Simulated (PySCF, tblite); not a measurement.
**C₈H₉PS: geometry, infrared bands and NMR shifts**

What infrared bands and NMR shifts should C₈H₉PS (`C=Cc1cccpc1SC`) show?

Programs: tblite 0.8.0 and PySCF 2.14.0, with density-fitted response routines of our own. Each step states its level of theory. These are calculated values for one molecule in the gas phase, unless marked as measured. Atoms are numbered from 0 throughout.

## (1) The molecule as given

19 atoms, charge 0, multiplicity 1; geometry from: force field or distance geometry start.

Bonds of the start (Å): C0–C1 1.29, C1–C2 1.49, C2–C3 1.36, C3–C4 1.38, C4–C5 1.37, C5–P6 1.76, P6–C7 1.75, C7–S8 1.76, S8–C9 1.79, C7–C2 1.39, C0–H10 1.07, C0–H11 1.10, C1–H12 1.10, C3–H13 1.10, C4–H14 1.10, C5–H15 1.08, C9–H16 1.12, C9–H17 1.09, C9–H18 1.13.

## (2) Optimising the geometry with GFN2-xTB

What the job is given:

```
{"job": {"kind": "relax", "xc": "GFN2-xTB", "basis": "xTB"}, "charge": 0, "multiplicity": 1}
C     -1.298400     2.832800     0.314500
C     -0.362300     1.964700     0.101000
C     -0.567300     0.493200     0.131400
C     -1.803700    -0.039300     0.353600
C     -2.122200    -1.376300     0.409000
C     -1.255600    -2.419100     0.207100
P      0.421200    -1.990900    -0.118700
C      0.580000    -0.248700    -0.109900
S      2.169500     0.450900    -0.416700
C      3.374300    -0.849900    -0.678200
H     -2.334700     2.636500     0.513900
H     -1.022900     3.893800     0.278900
H      0.647700     2.355200    -0.073000
H     -2.636300     0.648700     0.538500
H     -3.169200    -1.652900     0.606200
H     -1.601200    -3.436200     0.272900
H      3.493100    -0.950600    -1.782500
H      3.097000    -1.811600    -0.236400
H      4.381300    -0.491200    -0.318900
```

Run with:

```sh
OMP_NUM_THREADS=1 python probes_run.py task.json out
```

The driver reads the jobs from task.json and runs them one after another.

What it wrote:

```text
step      E/eV     max force
  0    -745.39548    2.648
  1    -745.63206    2.280
  2    -745.73631    0.897
  3    -745.80328    0.547
  4    -745.84208    0.536
  5    -745.86066    0.287
  6    -745.86958    0.195
  7    -745.87527    0.187
  8    -745.87971    0.184
  9    -745.88343    0.167
 10    -745.88625    0.135
 11    -745.88867    0.140
 12    -745.89096    0.124
 13    -745.89310    0.110
 14    -745.89519    0.117
 15    -745.89752    0.147
 16    -745.90020    0.154
 17    -745.90292    0.117
 18    -745.90522    0.106
 19    -745.90719    0.134
 20    -745.90921    0.155
 21    -745.91108    0.125
 22    -745.91243    0.086
 23    -745.91341    0.073
 24    -745.91439    0.089
 25    -745.91577    0.097
 26    -745.91762    0.122
 27    -745.91971    0.135
 28    -745.92192    0.140
 29    -745.92482    0.159
 30    -745.92839    0.165
 31    -745.93192    0.144
 32    -745.93507    0.134
 33    -745.93844    0.112
 34    -745.94234    0.161
 35    -745.94475    0.179
 36    -745.94784    0.169
 37    -745.95012    0.103
 38    -745.95152    0.084
 39    -745.95417    0.100
 40    -745.95624    0.123
 41    -745.95801    0.103
 42    -745.95920    0.097
 43    -745.96044    0.084
 44    -745.96154    0.084
 45    -745.96249    0.078
 46    -745.96311    0.070
 47    -745.96363    0.077
 48    -745.96412    0.059
 49    -745.96462    0.043
 50    -745.96508    0.039
 51    -745.96547    0.048
 52    -745.96577    0.046
 53    -745.96603    0.037
 54    -745.96626    0.036
 55    -745.96646    0.032
 56    -745.96667    0.034
 57    -745.96693    0.037
 58    -745.96725    0.032
 59    -745.96754    0.028
 60    -745.96773    0.029
 61    -745.96786    0.022
 62    -745.96795    0.019
 63    -745.96804    0.020
 64    -745.96815    0.021
 65    -745.96823    0.021
 66    -745.96829    0.015
 67    -745.96834    0.015
 68    -745.96838    0.016
 69    -745.96843    0.024
 70    -745.96849    0.029
 71    -745.96857    0.025
 72    -745.96867    0.020
 73    -745.96876    0.022
 74    -745.96881    0.021
 75    -745.96886    0.019
 76    -745.96893    0.019
 77    -745.96903    0.022
 78    -745.96911    0.017
 79    -745.96915    0.012
 80    -745.96917    0.011
 81    -745.96919    0.010
```

The steps of the relaxation: (not every step is listed)

```tsv
step	energy from step 0 (eV)	largest force (eV/Å)
0	0.0000	2.6482
1	-0.2366	2.2801
2	-0.3408	0.8973
3	-0.4078	0.5473
4	-0.4466	0.5357
5	-0.4652	0.2868
6	-0.4741	0.1950
7	-0.4798	0.1872
8	-0.4842	0.1842
14	-0.4997	0.1169
20	-0.5137	0.1546
26	-0.5221	0.1220
32	-0.5396	0.1344
38	-0.5560	0.0845
44	-0.5661	0.0843
50	-0.5696	0.0388
56	-0.5712	0.0341
62	-0.5725	0.0195
68	-0.5729	0.0162
74	-0.5733	0.0210
76	-0.5734	0.0194
77	-0.5735	0.0222
78	-0.5736	0.0168
79	-0.5737	0.0124
80	-0.5737	0.0112
81	-0.5737	0.0100
```

Distances of close pairs at the start and the end, largest changes first:

```tsv
bond	before (Å)	after (Å)	change (Å)
C9–H18	1.128	1.086	-0.041
C0–C1	1.294	1.328	+0.034
C5–P6	1.761	1.728	-0.033
C2–C3	1.364	1.394	+0.030
C9–H16	1.115	1.087	-0.028
C1–C2	1.486	1.461	-0.025
C0–H11	1.097	1.076	-0.020
C2–C7	1.387	1.406	+0.018
```

The next job starts from the end point, and lists it.

## (3) Harmonic vibrations with GFN2-xTB

What the job is given:

```
{"job": {"kind": "ir", "xc": "GFN2-xTB", "basis": "xTB"}, "charge": 0, "multiplicity": 1}
C     -1.291161     2.901894     0.355524
C     -0.362226     1.977382     0.141763
C     -0.540844     0.527377     0.116885
C     -1.801047    -0.026602     0.339346
C     -2.079107    -1.381200     0.333843
C     -1.123126    -2.344038     0.100194
P      0.548565    -2.039982    -0.211730
C      0.576614    -0.288294    -0.133113
S      2.139423     0.503814    -0.394743
C      3.268883    -0.889651    -0.632330
H     -2.327339     2.678172     0.542699
H     -1.035609     3.947398     0.349658
H      0.652015     2.308818    -0.038172
H     -2.619807     0.649166     0.530399
H     -3.097391    -1.697296     0.520911
H     -1.412238    -3.387811     0.108700
H      2.977816    -1.459115    -1.511718
H      3.266328    -1.523283     0.251574
H      4.250448    -0.447498    -0.777151
```

What it wrote:

```text
mode    cm-1     km/mol
  1     -99.7      0.16
  2      59.3      4.40
  3      83.3      0.79
  4     176.0      0.11
  5     190.3      0.55
  6     228.4      0.01
  7     234.3      0.28
  8     301.4      1.47
  9     308.3      0.08
 10     344.4      0.95
 11     413.4      0.01
 12     415.8      0.83
 13     468.3      2.13
 14     543.1      0.07
 15     603.6      8.66
 16     692.0      1.93
 17     717.0      3.04
 18     734.9      6.46
 19     753.6     13.59
 20     849.7      1.34
 21     856.5      0.14
 22     888.3     14.71
 23     912.7      0.00
 24     927.7     26.48
 25     935.3      0.73
 26     958.4     25.17
 27     980.6      5.55
 28    1001.4     13.72
 29    1028.1      6.50
 30    1144.8      4.97
 31    1204.0      3.17
 32    1241.0      0.36
 33    1306.1      8.86
 34    1314.9      2.64
 35    1348.1      1.28
 36    1369.4     21.17
 37    1420.7      0.03
 38    1430.9     11.37
 39    1437.0      7.42
 40    1506.8      1.68
 41    1526.3      7.18
 42    1666.8      1.63
 43    3009.5      3.60
 44    3013.2      3.61
 45    3039.0      9.63
 46    3048.8      3.96
 47    3052.0     49.77
 48    3066.6     33.77
 49    3100.7      8.70
 50    3111.8     28.25
 51    3130.8     34.71
```

The strongest bands and the atoms that carry them (share of the mass-weighted mode):

```tsv
cm⁻¹	km/mol	atoms
888	14.7	H11 54 %, C0 21 %, H10 13 %
928	26.5	C7 32 %, H18 28 %, H16 11 %
958	25.2	C7 44 %, C3 17 %
1369	21.2	C2 25 %, H13 15 %, H12 14 %, C7 12 %
3052	49.8	H14 71 %, H15 21 %
3067	33.8	H12 91 %
3112	28.2	H10 53 %, H11 35 %
3131	34.7	H11 56 %, H10 32 %
```

## (4) NMR shieldings: PBE0/pcSseg-1

The job, as its differences from that of step 3:

```diff
@@ -1,2 +1,2 @@
-{"job": {"kind": "ir", "xc": "GFN2-xTB", "basis": "xTB"}, "charge": 0, "multiplicity": 1}
+{"job": {"kind": "nmr", "xc": "PBE0", "basis": "pcSseg-1"}, "charge": 0, "multiplicity": 1}
 C     -1.291161     2.901894     0.355524
```

With the program's defaults for keys left out, this is: GIAO PBE0/pcSseg-1 NMR shielding, non-relativistic, gas phase.

What it wrote:

```text
coarse grid: 17520 points
cycle   1  E = -1048.9557551703  dE =  1.582e+00  |g| = 3.811e-01  |ddm| = 4.612e+00
cycle   2  E = -1048.9391525506  dE =  1.660e-02  |g| = 4.496e-01  |ddm| = 9.003e-01
cycle   3  E = -1048.9908380374  dE = -5.169e-02  |g| = 1.286e-01  |ddm| = 6.005e-01
cycle   4  E = -1048.9957903171  dE = -4.952e-03  |g| = 4.025e-02  |ddm| = 2.129e-01
cycle   5  E = -1048.9961540323  dE = -3.637e-04  |g| = 1.867e-02  |ddm| = 7.126e-02
cycle   6  E = -1048.9962527128  dE = -9.868e-05  |g| = 4.940e-03  |ddm| = 2.933e-02
cycle   7  E = -1048.9962586592  dE = -5.946e-06  |g| = 1.792e-03  |ddm| = 7.324e-03
final grid: 161688 points
cycle   8  E = -1049.0597648414  dE = -3.230e-05  |g| = 1.114e-02  |ddm| = 5.454e-02
cycle   9  E = -1049.0597367801  dE =  2.806e-05  |g| = 1.497e-02  |ddm| = 2.795e-02
cycle  10  E = -1049.0597962338  dE = -5.945e-05  |g| = 1.791e-03  |ddm| = 1.885e-02
cycle  11  E = -1049.0597971835  dE = -9.497e-07  |g| = 4.344e-04  |ddm| = 2.714e-03
cycle  12  E = -1049.0597972276  dE = -4.405e-08  |g| = 1.907e-04  |ddm| = 6.851e-04
cycle  13  E = -1049.0597972364  dE = -8.873e-09  |g| = 5.595e-05  |ddm| = 2.448e-04
cycle  14  E = -1049.0597972372  dE = -7.467e-10  |g| = 2.259e-05  |ddm| = 9.319e-05
converged SCF energy = -1049.0597972372

GIAO shielding tensors (ppm)
atom      isotropic    diamagn.    paramagn.     s11        s22        s33       span
  0 C       67.608     254.112    -186.503    -42.037     71.284    173.579    215.616
  1 C       47.120     252.889    -205.769    -70.774     54.396    157.738    228.512
  2 C       48.688     253.854    -205.166    -44.393     17.814    172.644    217.037
  3 C       58.144     255.068    -196.924    -40.657     35.300    179.790    220.448
  4 C       53.889     253.536    -199.647    -56.906     40.812    177.761    234.668
  5 C       22.847     266.301    -243.454   -142.045     32.667    177.919    319.964
  6 P      123.628     970.121    -846.493   -125.975    -17.741    514.601    640.576
  7 C        2.035     268.218    -266.183   -133.960    -10.853    150.920    284.880
  8 S      444.086    1058.579    -614.493    268.152    421.806    642.298    374.146
  9 C      163.546     252.548     -89.002    155.839    161.840    172.957     17.118
 10 H       25.364      32.522      -7.158     22.805     23.565     29.722      6.918
 11 H       25.946      27.805      -1.859     23.862     24.036     29.940      6.078
 12 H       23.970      32.582      -8.612     18.145     20.768     32.996     14.851
 13 H       23.587      34.152     -10.565     18.443     23.878     28.440      9.997
 14 H       23.889      29.766      -5.877     19.668     24.994     27.004      7.337
 15 H       22.797      30.246      -7.449     20.133     20.832     27.426      7.294
 16 H       29.003      30.569      -1.565     24.385     26.485     36.140     11.755
 17 H       29.069      30.648      -1.579     24.491     26.612     36.103     11.611
 18 H       29.028      28.136       0.892     23.586     26.754     36.745     13.159
```

Run time: 2.8 min. Hardware: 1 thread, shared host.

Shifts follow as δ = σ(reference) − σ, with reference shieldings (ppm) from runs at the same level and on the same kind of geometry: ¹H TMS 31.72, ¹³C TMS 186.9, ³¹P H3PO4 318.4, ³³S CS2 504. The references are single molecules in the gas phase. Atoms listed in one row are averaged.

```tsv
atoms	environment	σ (ppm)	δ (ppm)	δ scaled to CDCl3
C7	aromatic carbon bearing sulfur	2.0	184.9	174.1
C5	aromatic CH	22.8	164.1	158.2
C1	alkene CH	47.1	139.8	134.5
C2	substituted aromatic carbon	48.7	138.2	133.0
C4	aromatic CH	53.9	133.0	127.9
C3	aromatic CH	58.1	128.8	123.8
C0	terminal =CH2 carbon	67.6	119.3	114.5
C9	methyl carbon bonded to S	163.5	23.4	16.5
H15	hydrogen on an aromatic CH	22.80	8.92	8.52
H13	hydrogen on an aromatic CH	23.59	8.13	7.77
H14	hydrogen on an aromatic CH	23.89	7.83	7.49
H12	hydrogen on an alkene CH	23.97	7.75	7.41
H10	hydrogen on a terminal =CH2 carbon	25.36	6.35	6.09
H11	hydrogen on a terminal =CH2 carbon	25.95	5.77	5.55
H16, H17, H18	hydrogen on a methyl carbon bonded to S	29.03	2.68	2.64
P6	phosphorus bonded to 2 C, in a 6-membered ring	123.6	194.7	–
S8	sulfide sulfur	444	60	–
```

The scaled column applies a straight-line fit of computed shieldings to shifts measured in CDCl3, with any fitted terms for Cl, Br or S neighbours (root-mean-square error 0.16 ppm for H, 1.9 ppm for C).

Charges from the same density, by scheme (e):

```tsv
atoms	Mulliken	IAO	Hirshfeld	ESP fit
C0	-0.09	-0.30	-0.09	-0.39
C1	-0.16	-0.14	-0.05	-0.07
C2	-0.06	0.00	-0.01	-0.34
C3	-0.10	-0.13	-0.04	0.27
C4	0.00	-0.15	-0.05	-0.51
C5	-0.40	-0.37	-0.11	0.06
P6	0.50	0.32	0.08	-0.23
C7	-0.56	-0.32	-0.07	0.35
S8	0.06	0.18	0.04	-0.16
C9	-0.39	-0.51	-0.12	-0.44
```

Mayer bond orders: C0–C1 1.97, C1–C2 1.11, C2–C3 1.42, C3–C4 1.48, C4–C5 1.44, C5–P6 1.32, P6–C7 1.21, C7–S8 1.07, S8–C9 1.01, C7–C2 1.32.

Ring of atoms C2, C3, C4, C5, P6, C7: NICS(0) -6.2, NICS(1) -9.4, NICS(1)zz -22.1 ppm.

The fields below are evaluated on a grid from the run's orbitals.

Frontier orbitals at PBE0/pcSseg-1, with the share of their density that lies nearest to each atom:

```tsv
orbital	energy (eV)	lies on
HOMO	-6.20	S8 46 %; P6 12 %; C4, C7 about 9 % each
LUMO	-1.73	P6 21 %; C3, C5 about 16 % each; C0, C2 about 10 % each
```

ELF in a plane through or near 17 of the atoms.

Values, 10 rows by 14 columns:
```
0.00 0.00 0.00 0.00 0.00 0.00 0.00 0.00 0.00 0.00 0.00 0.00 0.00 0.00
0.00 0.00 0.00 0.00 0.00 0.00 0.00 0.42 0.03 0.00 0.00 0.00 0.00 0.00
0.00 0.00 0.00 0.00 0.96 0.92 0.08 1.00 0.57 0.01 0.01 0.00 0.00 0.00
0.00 0.00 0.00 0.00 0.32 0.56 0.55 0.13 0.54 0.94 0.84 0.00 0.00 0.00
0.00 0.00 0.00 0.79 0.99 0.59 0.42 0.24 0.23 0.82 0.12 0.01 0.00 0.00
0.00 0.00 0.01 0.15 0.07 0.30 0.79 0.71 0.74 0.26 0.49 0.40 0.03 0.00
0.00 0.00 0.13 0.98 0.38 0.50 0.50 0.05 0.19 0.23 0.57 1.00 0.67 0.00
0.00 0.00 0.00 0.75 1.00 0.07 0.95 0.25 0.70 0.45 0.01 0.35 0.00 0.00
0.00 0.00 0.00 0.05 0.59 0.00 0.00 0.00 0.00 0.00 0.00 0.00 0.00 0.00
0.00 0.00 0.00 0.00 0.00 0.00 0.00 0.00 0.00 0.00 0.00 0.00 0.00 0.00
```
The map spans 13.3 Å across and 12.5 Å up, centred on the molecule. Atoms in the plane (x, y in Å): C0 (-2.5, -1.9), C1 (-1.3, -1.6), C2 (-0.7, -0.2), C3 (-1.6, 0.9), C4 (-1.2, 2.2), C5 (0.1, 2.6), P6 (1.5, 1.5), C7 (0.7, 0.0), S8 (1.7, -1.5), C9 (3.4, -0.8), H10 (-3.4, -1.3), H11 (-2.8, -3.0), H12 (-0.5, -2.3), H13 (-2.7, 0.7), H14 (-2.0, 3.0), H15 (0.3, 3.7), H18 (4.0, -1.6).

log10 of the density (e/Å³) in the same plane.

Ten even steps from '0' (-4.0) to '9' (1.9):
```
0000000000000000000000000000
0000000000000011000000000000
0000000001111232210000000000
0000000123333555421000000000
0000001345544676432210000000
0000001356766776554432100000
0000001346797776665542100000
0000013455776566996543210000
0000023567876556776543321000
0000123566677667665555432100
0000234445669778665666543200
0001246666677656676677653200
0001246777797556796666753200
0001235677667655665545543100
0000134676555544454333321000
0000123554333322232211000000
0000012333211101111000000000
0000000000000000000000000000
0000000000000000000000000000
0000000000000000000000000000
```
The map spans 13.3 Å across and 12.5 Å up, centred on the molecule. Atoms in the plane (x, y in Å): C0 (-2.5, -1.9), C1 (-1.3, -1.6), C2 (-0.7, -0.2), C3 (-1.6, 0.9), C4 (-1.2, 2.2), C5 (0.1, 2.6), P6 (1.5, 1.5), C7 (0.7, 0.0), S8 (1.7, -1.5), C9 (3.4, -0.8), H10 (-3.4, -1.3), H11 (-2.8, -3.0), H12 (-0.5, -2.3), H13 (-2.7, 0.7), H14 (-2.0, 3.0), H15 (0.3, 3.7), H18 (4.0, -1.6).

On the surface of density 0.002 e/bohr³ the electrostatic potential runs from -0.81 V near S8 to 1.05 V near H13.

## (5) Results

| quantity | value |
| --- | --- |
| strongest single infrared mode (GFN2-xTB) | 3052 cm⁻¹, 50 km/mol |
| zero-point energy (GFN2-xTB) | 88.8 kcal/mol |
| ¹³C shifts against TMS (PBE0/pcSseg-1) | 184.9, 164.1, 139.8, 138.2, 133.0, 128.8, 119.3, 23.4 ppm |
| ¹H shifts against TMS (PBE0/pcSseg-1) | 8.92, 8.13, 7.83, 7.75, 6.35, 5.77, 2.68 ppm |
| ³¹P shifts against H3PO4 (PBE0/pcSseg-1) | 194.7 ppm |
| ³³S shifts against CS2 (PBE0/pcSseg-1) | 60 ppm |
| surface potential, least and greatest | -0.81 V and 1.05 V |

The optimisation took 81 steps and gained 0.574 eV; among the bonded pairs, C9–H18 changed most, from 1.128 to 1.086 Å. The lowest mode is imaginary (100i cm⁻¹), so the xTB geometry is not a minimum. GFN2-xTB is a fitted tight-binding method: band positions and strengths are rough. Its intensities can rank the bands wrongly. At PBE0/pcSseg-1: The widest tensor belongs to P6: span 641 ppm, with a paramagnetic part of -846 ppm. NICS(1)zz of -22 ppm above the planar ring from C2 marks a diatropic (aromatic) ring current. By nearest atom (PBE0/pcSseg-1), the HOMO sits on S8 46 %; P6 12 % and the LUMO on P6 21 %; C3, C5 about 16 % each.
